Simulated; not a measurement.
**CH₂F₂K, charge +1: a pair, distance and angle**

How does the energy of CH2F2K, charge +1 change over two coordinates at once? A grid of runs gives the map.

Computed with an electronic-structure code. Level: RHF/def2-SVPD.

## (1) The system as given

6 atoms, charge 1, spin multiplicity 1.

Atoms are counted from 1 here; the program's logs count them from 0.

Bond lengths: F2–C3 1.384 Å, C3–F4 1.382 Å, C3–H5 1.106 Å, C3–H6 1.106 Å. Angles: F2–C3–F4 106.6°, F2–C3–H5 108.7°, F2–C3–H6 108.8°, F4–C3–H5 108.9°, F4–C3–H6 108.9°, H5–C3–H6 114.7°.

As a file:

```
K    -0.0313    0.0432   -3.2192
F    -0.4475    1.0012   -0.0942
C     0.0070   -0.0090    0.7359
F     0.4538   -1.0252   -0.0874
H     0.8602    0.3736    1.3272
H    -0.8423   -0.3836    1.3379
```

This geometry comes from a loose relaxation at PBE in a small basis, which is not shown.

## (2) The minimum at this level

input.yaml

```yaml
crystal:
  periodic: [false, false, false]
  atoms:
    - { symbol: K, position_ang: [-0.031312, 0.043157, -3.219239] }
    - { symbol: F, position_ang: [-0.447452, 1.001237, -0.094176] }
    - { symbol: C, position_ang: [0.00696, -0.009009, 0.735918] }
    - { symbol: F, position_ang: [0.453831, -1.025195, -0.087382] }
    - { symbol: H, position_ang: [0.860247, 0.37356, 1.327152] }
    - { symbol: H, position_ang: [-0.842274, -0.38365, 1.337927] }
total_charge: 1
basis:
  gaussian: { orbitals: def2-SVPD }
hamiltonian:
  xc: hf
output:
  forces: true
relax:
  f_tol: 0.003
  max_steps: 120
```

On the command line:

```bash
$ dft run input.yaml --threads 1 --pin off --max-ram 2560MiB --backend cpu --events-out ev --progress --plain --runs-dir out
```

What it wrote, cut to the lines that bear on the results:

```text
Warning: RAYON_NUM_THREADS=1 ignored (pool sized by the plan → 1); use --threads N
[...]
Functional definition: HF
[...]
1137 factors; integrals over basis functions are off by at most 1.8e-4 eV
[...]
mean field -22767.03914470 eV, -836.6732565145 hartree, gradient 2.3e-5 eV, S^2 0.000000; 0 other end points of the search recorded, 0 dependent functions left out
[...]
reference -22767.03914470 eV, -836.6732565145 hartree; 22, 22 occupied and 87, 87 virtual orbitals, 1137 factors
relax step   1: F+E_penalty+E_count = -22767.03914470 eV  Δ(F+E_penalty+E_count) = +0.000e0 eV  max|allowed force component| = 1.344e0 eV/Å  Δτ_max = 0.0000 Å  (33 SCF iters, accepted)
[...]
relax step   3: F+E_penalty+E_count = -22767.20017818 eV  Δ(F+E_penalty+E_count) = -6.081e-2 eV  max|allowed force component| = 1.837e-1 eV/Å  Δτ_max = 0.1943 Å  (32 SCF iters, accepted)
[...]
relax step   5: F+E_penalty+E_count = -22767.22256973 eV  Δ(F+E_penalty+E_count) = -1.509e-3 eV  max|allowed force component| = 2.870e-2 eV/Å  Δτ_max = 0.0464 Å  (32 SCF iters, accepted)
[...]
relax step   7: F+E_penalty+E_count = -22767.22283794 eV  Δ(F+E_penalty+E_count) = -2.682e-4 eV  max|allowed force component| = 3.840e-2 eV/Å  Δτ_max = 0.0100 Å  (24 SCF iters, accepted)
[...]
relax step   8: F+E_penalty+E_count = -22767.22300886 eV  Δ(F+E_penalty+E_count) = -1.709e-4 eV  max|allowed force component| = 3.907e-2 eV/Å  Δτ_max = 0.0116 Å  (32 SCF iters, accepted)
[...]
relax step   9: F+E_penalty+E_count = -22767.22302691 eV  Δ(F+E_penalty+E_count) = -1.805e-5 eV  max|allowed force component| = 2.980e-4 eV/Å  Δτ_max = 0.0011 Å  (23 SCF iters, accepted)
1137 factors; integrals over basis functions are off by at most 3.3e-4 eV
mean field -22767.22302691 eV, -836.6800140610 hartree, gradient 9.9e-6 eV, S^2 0.000000; 1 other end points of the search recorded, 0 dependent functions left out
[...]
reference -22767.22302691 eV, -836.6800140610 hartree; 22, 22 occupied and 87, 87 virtual orbitals, 1137 factors
Total energy: -22767.22302691 eV, -836.6800140610 hartree
Atom 0 at    -0.021482     0.020884    -2.770742 Å, force     0.000018    -0.000053    -0.000055 eV/Å
Atom 1 at    -0.436646     0.980200    -0.163764 Å, force    -0.000128     0.000298    -0.000138 eV/Å
Atom 2 at     0.005016    -0.004851     0.647085 Å, force     0.000016    -0.000011     0.000267 eV/Å
Atom 3 at     0.433985    -0.977714    -0.184993 Å, force     0.000104    -0.000222    -0.000261 eV/Å
Atom 4 at     0.839574     0.359913     1.232632 Å, force    -0.000231    -0.000107     0.000094 eV/Å
Atom 5 at    -0.820446    -0.378333     1.239982 Å, force     0.000221     0.000095     0.000092 eV/Å
Dipole moment:    -0.007479     0.007325    -0.962409 e Å
```

Wall time 23 s (1 thread of Arm Neoverse V1, shared host); peak memory 0.21 GiB.

Along the way: (the energy doesn't fall at every step)

```csv
step,energy from step 1 (eV),largest force component (eV/Å)
1,0.0000,1.3443
2,-0.1002,0.6377
3,-0.1610,0.1837
4,-0.1819,0.1503
5,-0.1834,0.0287
6,-0.1781,0.7488
7,-0.1837,0.0384
8,-0.1839,0.0391
9,-0.1839,0.0003
```

Distances of close pairs at the start and the end, largest changes first:

```csv
bond,before (Å),after (Å),change (Å)
K1–F4,3.344,2.809,-0.535
K1–F2,3.295,2.809,-0.486
F2–C3,1.384,1.350,-0.034
C3–F4,1.382,1.350,-0.032
C3–H5,1.106,1.083,-0.024
C3–H6,1.106,1.083,-0.024
```

## (3) The part CH₂F₂ alone, at the geometry typed

input.yaml

```yaml
crystal:
  periodic: [false, false, false]
  atoms:
    - { symbol: F, position_ang: [-0.436646, 0.9802, -0.163764] }
    - { symbol: C, position_ang: [0.005016, -0.004851, 0.647085] }
    - { symbol: F, position_ang: [0.433985, -0.977714, -0.184993] }
    - { symbol: H, position_ang: [0.839574, 0.359913, 1.232632] }
    - { symbol: H, position_ang: [-0.820446, -0.378333, 1.239982] }
basis:
  gaussian: { orbitals: def2-SVPD }
hamiltonian:
  xc: hf
output:
  forces: true
```

On the command line:

```bash
$ dft run input.yaml --threads 1 --pin off --max-ram 2560MiB --backend cpu --events-out ev --progress --plain --runs-dir out
```

What it wrote, cut to the lines that bear on the results:

```text
Warning: RAYON_NUM_THREADS=1 ignored (pool sized by the plan → 1); use --threads N
[...]
Functional definition: HF
[...]
802 factors; integrals over basis functions are off by at most 1.2e-3 eV
[...]
mean field -6468.86592376 eV, -237.7264379435 hartree, gradient 1.2e-5 eV, S^2 0.000000; 0 other end points of the search recorded, 0 dependent functions left out
[...]
reference -6468.86592376 eV, -237.7264379435 hartree; 13, 13 occupied and 69, 69 virtual orbitals, 802 factors
Total energy: -6468.86592376 eV, -237.7264379435 hartree
Atom 0 at    -0.436646     0.980200    -0.163764 Å, force     0.077352    -0.166835     0.713075 eV/Å
Atom 1 at     0.005016    -0.004851     0.647085 Å, force    -0.012086     0.011797    -1.544806 eV/Å
Atom 2 at     0.433985    -0.977714    -0.184993 Å, force    -0.066182     0.155950     0.716374 eV/Å
Atom 3 at     0.839574     0.359913     1.232632 Å, force     0.039237     0.016790     0.057507 eV/Å
Atom 4 at    -0.820446    -0.378333     1.239982 Å, force    -0.038321    -0.017702     0.057851 eV/Å
Dipole moment:     0.003765    -0.003619     0.486791 e Å
```

It took 0.79 s on 1 thread of Arm Neoverse V1, shared host; peak memory 0.12 GiB.

## (4) Reference: K+ by itself, as typed

input.yaml

```yaml
crystal:
  periodic: [false, false, false]
  atoms:
    - { symbol: K, position_ang: [-0.021482, 0.020884, -2.770742] }
total_charge: 1
basis:
  gaussian: { orbitals: def2-SVPD }
hamiltonian:
  xc: hf
```

On the command line:

```bash
$ dft run input.yaml --threads 1 --pin off --max-ram 2560MiB --backend cpu --events-out ev --progress --plain --runs-dir out
```

What it wrote:

```text
Warning: RAYON_NUM_THREADS=1 ignored (pool sized by the plan → 1); use --threads N
Engine: dft, aarch64-unknown-linux-gnu
Functional definition: HF
  exchange = exact_x
  correlation = 0
165 factors; integrals over basis functions are off by at most 5.9e-5 eV
mean field evaluation 1: about -16297.7503 eV, gradient 1.2e-1 eV
mean field evaluation 2: about -16297.7503 eV, gradient 1.2e-1 eV
mean field evaluation 4: about -16297.7503 eV, gradient 9.3e-5 eV
mean field -16297.75033540 eV, -598.9312778141 hartree, gradient 2.8e-6 eV, S^2 0.000000; 0 other end points of the search recorded, 0 dependent functions left out
reference -16297.75033540 eV, -598.9312778141 hartree; 9, 9 occupied and 18, 18 virtual orbitals, 165 factors
Total energy: -16297.75033540 eV, -598.9312778141 hartree
```

Wall time 0.07 s (1 thread of Arm Neoverse V1, shared host); peak memory 0.056 GiB.

## (5) Plan of the scan

The axes are (1) distance F2···K1: 15 values from 2.359 to 4.359 Å; (2) turn of K1 about F2: 15 values from −120.0 °.

Nothing else is relaxed (both partners rigid). Energies count from the ion and the molecule far apart, frozen as in the relaxed pair, each in its own basis (no counterpoise correction). Points are written as (first, second).

Below, 3 of the grid's runs; all are launched alike.

## (6) Grid point (3.786 Å, −120.0°)

input.yaml

```yaml
crystal:
  periodic: [false, false, false]
  atoms:
    - { symbol: K, position_ang: [-1.957612, 4.405435, 0.373103] }
    - { symbol: F, position_ang: [-0.436646, 0.9802, -0.163764] }
    - { symbol: C, position_ang: [0.005016, -0.004851, 0.647085] }
    - { symbol: F, position_ang: [0.433985, -0.977714, -0.184993] }
    - { symbol: H, position_ang: [0.839574, 0.359913, 1.232632] }
    - { symbol: H, position_ang: [-0.820446, -0.378333, 1.239982] }
total_charge: 1
basis:
  gaussian: { orbitals: def2-SVPD }
hamiltonian:
  xc: hf
output:
  forces: true
```

On the command line:

```bash
$ dft run input.yaml --threads 1 --pin off --max-ram 2560MiB --backend cpu --events-out ev --progress --plain --runs-dir out
```

What it wrote, cut to the lines that bear on the results:

```text
Warning: RAYON_NUM_THREADS=1 ignored (pool sized by the plan → 1); use --threads N
[...]
Functional definition: HF
[...]
1061 factors; integrals over basis functions are off by at most 8.6e-4 eV
[...]
mean field -22766.76531793 eV, -836.6631935661 hartree, gradient 1.4e-5 eV, S^2 0.000000; 0 other end points of the search recorded, 0 dependent functions left out
[...]
reference -22766.76531793 eV, -836.6631935661 hartree; 22, 22 occupied and 87, 87 virtual orbitals, 1061 factors
Total energy: -22766.76531793 eV, -836.6631935661 hartree
Atom 0 at    -1.957612     4.405435     0.373103 Å, force     0.040985    -0.092892    -0.074192 eV/Å
Atom 1 at    -0.436646     0.980200    -0.163764 Å, force    -0.213273     0.483697     0.418156 eV/Å
Atom 2 at     0.005016    -0.004851     0.647085 Å, force     0.415246    -0.947055    -1.351663 eV/Å
Atom 3 at     0.433985    -0.977714    -0.184993 Å, force    -0.236048     0.539877     0.915459 eV/Å
Atom 4 at     0.839574     0.359913     1.232632 Å, force     0.042458     0.028604     0.045911 eV/Å
Atom 5 at    -0.820446    -0.378333     1.239982 Å, force    -0.049368    -0.012230     0.046329 eV/Å
Dipole moment:    -1.081946     2.439084     0.633492 e Å
```

It took 1.9 s on 1 thread of Arm Neoverse V1, shared host; peak memory 0.18 GiB.

That is −0.15 eV from the zero.

## (7) Grid point (2.706 Å, −85.7°)

input.yaml, as its differences from that of step 6:

```diff
@@ -3,3 +3,3 @@
   atoms:
-    - { symbol: K, position_ang: [-1.957612, 4.405435, 0.373103] }
+    - { symbol: K, position_ang: [-1.428195, 3.197912, -1.35583] }
     - { symbol: F, position_ang: [-0.436646, 0.9802, -0.163764] }
```

On the command line:

```bash
$ dft run input.yaml --threads 1 --pin off --max-ram 2560MiB --backend cpu --events-out ev --progress --plain --runs-dir out
```

What it wrote, cut to the lines that bear on the results:

```text
Warning: RAYON_NUM_THREADS=1 ignored (pool sized by the plan → 1); use --threads N
[...]
Functional definition: HF
[...]
1061 factors; integrals over basis functions are off by at most 1.2e-3 eV
[...]
mean field -22767.05408051 eV, -836.6738053953 hartree, gradient 1.6e-5 eV, S^2 0.000000; 0 other end points of the search recorded, 0 dependent functions left out
[...]
reference -22767.05408051 eV, -836.6738053953 hartree; 22, 22 occupied and 87, 87 virtual orbitals, 1061 factors
Total energy: -22767.05408051 eV, -836.6738053953 hartree
Atom 0 at    -1.428195     3.197912    -1.355830 Å, force     0.038852    -0.087515    -0.015366 eV/Å
Atom 1 at    -0.436646     0.980200    -0.163764 Å, force    -0.348627     0.783244    -0.067812 eV/Å
Atom 2 at     0.005016    -0.004851     0.647085 Å, force     0.658334    -1.488194    -0.790172 eV/Å
Atom 3 at     0.433985    -0.977714    -0.184993 Å, force    -0.293686     0.668849     0.850476 eV/Å
Atom 4 at     0.839574     0.359913     1.232632 Å, force    -0.005955     0.071361     0.011342 eV/Å
Atom 5 at    -0.820446    -0.378333     1.239982 Å, force    -0.048918     0.052254     0.011532 eV/Å
Dipole moment:    -0.747186     1.677377    -0.275186 e Å
```

It took 1.9 s on 1 thread of Arm Neoverse V1, shared host; peak memory 0.19 GiB.

On the map this point reads −0.44 eV.

## (8) Point (2.832 Å, 0.0°)

input.yaml, as its differences from that of step 7:

```diff
@@ -3,3 +3,3 @@
   atoms:
-    - { symbol: K, position_ang: [-1.428195, 3.197912, -1.35583] }
+    - { symbol: K, position_ang: [-0.018043, 0.012937, -2.792337] }
     - { symbol: F, position_ang: [-0.436646, 0.9802, -0.163764] }
```

On the command line:

```bash
$ dft run input.yaml --threads 1 --pin off --max-ram 2560MiB --backend cpu --events-out ev --progress --plain --runs-dir out
```

What it wrote, cut to the lines that bear on the results:

```text
Warning: RAYON_NUM_THREADS=1 ignored (pool sized by the plan → 1); use --threads N
[...]
Functional definition: HF
[...]
1061 factors; integrals over basis functions are off by at most 8.6e-4 eV
[...]
mean field -22767.22267589 eV, -836.6800011611 hartree, gradient 1.4e-5 eV, S^2 0.000000; 0 other end points of the search recorded, 0 dependent functions left out
[...]
reference -22767.22267589 eV, -836.6800011611 hartree; 22, 22 occupied and 87, 87 virtual orbitals, 1061 factors
Total energy: -22767.22267589 eV, -836.6800011611 hartree
Atom 0 at    -0.018043     0.012937    -2.792337 Å, force    -0.000268     0.000884     0.029653 eV/Å
Atom 1 at    -0.436646     0.980200    -0.163764 Å, force     0.003564    -0.008047    -0.003983 eV/Å
Atom 2 at     0.005016    -0.004851     0.647085 Å, force    -0.003540     0.007826    -0.020625 eV/Å
Atom 3 at     0.433985    -0.977714    -0.184993 Å, force    -0.000177     0.000351    -0.006165 eV/Å
Atom 4 at     0.839574     0.359913     1.232632 Å, force     0.000195    -0.000516     0.000555 eV/Å
Atom 5 at    -0.820446    -0.378333     1.239982 Å, force     0.000226    -0.000498     0.000564 eV/Å
Dipole moment:    -0.005754     0.003298    -0.977247 e Å
```

It took 1.9 s on 1 thread of Arm Neoverse V1, shared host; peak memory 0.19 GiB.

Energy on the map's scale: −0.61 eV.

## (9) All points together

164 points were computed, and 61 have no value (skipped by design, atoms too close, or no result). Energies in eV, from the ion and the molecule far apart, frozen as in the relaxed pair, each in its own basis (no counterpoise correction):

| turn of K1 about F2 (°) ↓, distance F2···K1 (Å) → | 2.359 | 2.409 | 2.491 | 2.591 | 2.706 | 2.832 | 2.970 | 3.117 | 3.273 | 3.437 | 3.608 | 3.786 | 3.971 | 4.162 | 4.359 |
| --- | --- | --- | --- | --- | --- | --- | --- | --- | --- | --- | --- | --- | --- | --- | --- |
| 120.0 | – | – | – | – | – | – | – | – | 4.83 | 2.94 | 1.80 | 1.14 | 0.77 | 0.56 | 0.44 |
| 102.9 | – | – | – | – | – | – | – | – | – | 3.04 | 1.72 | 0.97 | 0.56 | 0.35 | 0.24 |
| 85.7 | – | – | – | – | – | – | – | – | – | – | – | 2.39 | 1.02 | 0.34 | 0.04 |
| 68.6 | – | – | – | – | – | – | – | – | – | – | – | – | – | 0.66 | −0.01 |
| 51.4 | – | – | – | – | – | – | – | – | – | – | – | – | 0.50 | −0.13 | −0.38 |
| 34.3 | – | – | – | – | – | – | – | – | 1.27 | 0.39 | −0.12 | −0.38 | −0.49 | −0.51 | −0.49 |
| 17.1 | 1.38 | 1.12 | 0.74 | 0.37 | 0.05 | −0.20 | −0.38 | −0.49 | −0.54 | −0.56 | −0.55 | −0.52 | −0.48 | −0.44 | −0.40 |
| 0.0 | −0.35 | −0.42 | −0.50 | −0.57 | −0.60 | −0.61 | −0.59 | −0.57 | −0.53 | −0.50 | −0.46 | −0.42 | −0.39 | −0.36 | −0.33 |
| −17.1 | −0.44 | −0.49 | −0.54 | −0.57 | −0.57 | −0.56 | −0.54 | −0.50 | −0.47 | −0.43 | −0.40 | −0.37 | −0.34 | −0.31 | −0.29 |
| −34.3 | −0.43 | −0.47 | −0.51 | −0.54 | −0.54 | −0.52 | −0.50 | −0.46 | −0.43 | −0.39 | −0.36 | −0.33 | −0.31 | −0.28 | −0.26 |
| −51.4 | −0.42 | −0.46 | −0.49 | −0.51 | −0.51 | −0.49 | −0.46 | −0.43 | −0.40 | −0.36 | −0.33 | −0.31 | −0.28 | −0.26 | −0.24 |
| −68.6 | −0.39 | −0.43 | −0.46 | −0.48 | −0.48 | −0.46 | −0.43 | −0.40 | −0.37 | −0.34 | −0.31 | −0.28 | −0.25 | −0.23 | −0.21 |
| −85.7 | −0.35 | −0.39 | −0.42 | −0.44 | −0.44 | −0.42 | −0.40 | −0.36 | −0.33 | −0.30 | −0.27 | −0.25 | −0.22 | −0.20 | −0.19 |
| −102.9 | −0.28 | −0.32 | −0.36 | −0.38 | −0.38 | −0.37 | −0.35 | −0.32 | −0.29 | −0.26 | −0.23 | −0.21 | −0.18 | −0.17 | −0.15 |
| −120.0 | −0.18 | −0.22 | −0.27 | −0.29 | −0.30 | −0.29 | −0.27 | −0.25 | −0.22 | −0.19 | −0.17 | −0.15 | −0.13 | −0.11 | −0.10 |

The largest force on an atom (eV/Å) at each point:

```tsv
turn of K1 about F2 (°) ↓, distance F2···K1 (Å) →	2.359	2.409	2.491	2.591	2.706	2.832	2.970	3.117	3.273	3.437	3.608	3.786	3.971	4.162	4.359
120.0	–	–	–	–	–	–	–	–	14.8	8.7	5.7	4.5	3.7	3.3	3.0
102.9	–	–	–	–	–	–	–	–	–	10.1	5.8	4.5	3.7	3.2	2.9
85.7	–	–	–	–	–	–	–	–	–	–	–	10.7	5.2	2.9	2.7
68.6	–	–	–	–	–	–	–	–	–	–	–	–	–	5.1	2.5
51.4	–	–	–	–	–	–	–	–	–	–	–	–	5.1	2.2	2.0
34.3	–	–	–	–	–	–	–	–	8.8	4.9	2.5	1.6	1.6	1.5	1.5
17.1	9.0	7.9	6.4	4.9	3.5	2.3	1.4	0.9	0.9	0.9	0.9	0.9	1.0	1.0	1.0
0.0	1.6	1.3	0.8	0.5	0.2	0.0	0.2	0.3	0.4	0.5	0.6	0.6	0.7	0.8	0.8
−17.1	1.0	0.9	0.8	0.7	0.7	0.7	0.7	0.7	0.7	0.7	0.7	0.8	0.8	0.9	0.9
−34.3	1.3	1.3	1.3	1.2	1.2	1.1	1.1	1.0	1.0	1.0	1.0	1.0	1.0	1.0	1.1
−51.4	1.7	1.6	1.6	1.5	1.5	1.4	1.4	1.3	1.3	1.2	1.2	1.2	1.2	1.2	1.2
−68.6	1.9	1.9	1.8	1.7	1.7	1.6	1.5	1.5	1.4	1.4	1.4	1.3	1.3	1.3	1.3
−85.7	2.1	2.0	2.0	1.9	1.8	1.7	1.7	1.6	1.6	1.5	1.5	1.5	1.4	1.4	1.4
−102.9	2.2	2.2	2.1	2.0	1.9	1.9	1.8	1.7	1.7	1.6	1.6	1.6	1.6	1.5	1.5
−120.0	2.4	2.3	2.2	2.2	2.1	2.0	1.9	1.9	1.8	1.8	1.7	1.7	1.7	1.7	1.6
```

## (10) Outcome

| quantity | value |
| --- | --- |
| lowest point | (2.832 Å, 0.0°), −0.61 eV |
| highest computed point (blank points may lie higher) | (3.273 Å, 120.0°), 5.43 eV above the lowest |
| largest force on an atom (eV/Å) | 0.0 at (2.832 Å, 0.0°) to 14.8 at (3.273 Å, 120.0°); 0.0 at the lowest point |
| time for the whole task | 6 min on 1 thread, shared host |

The lowest computed point is at (2.832 Å, 0.0°), −0.61 eV from the ion and the molecule far apart, frozen as in the relaxed pair, each in its own basis (no counterpoise correction). The grid is coarse, so the lowest point of the scanned range may lie between grid points; coordinates that were held can hide deeper minima. The highest computed point, (3.273 Å, 120.0°), lies 5.43 eV above the lowest. Between some neighbouring points the energy changes steeply; a change of electronic state there was not ruled out. No counterpoise correction was made.
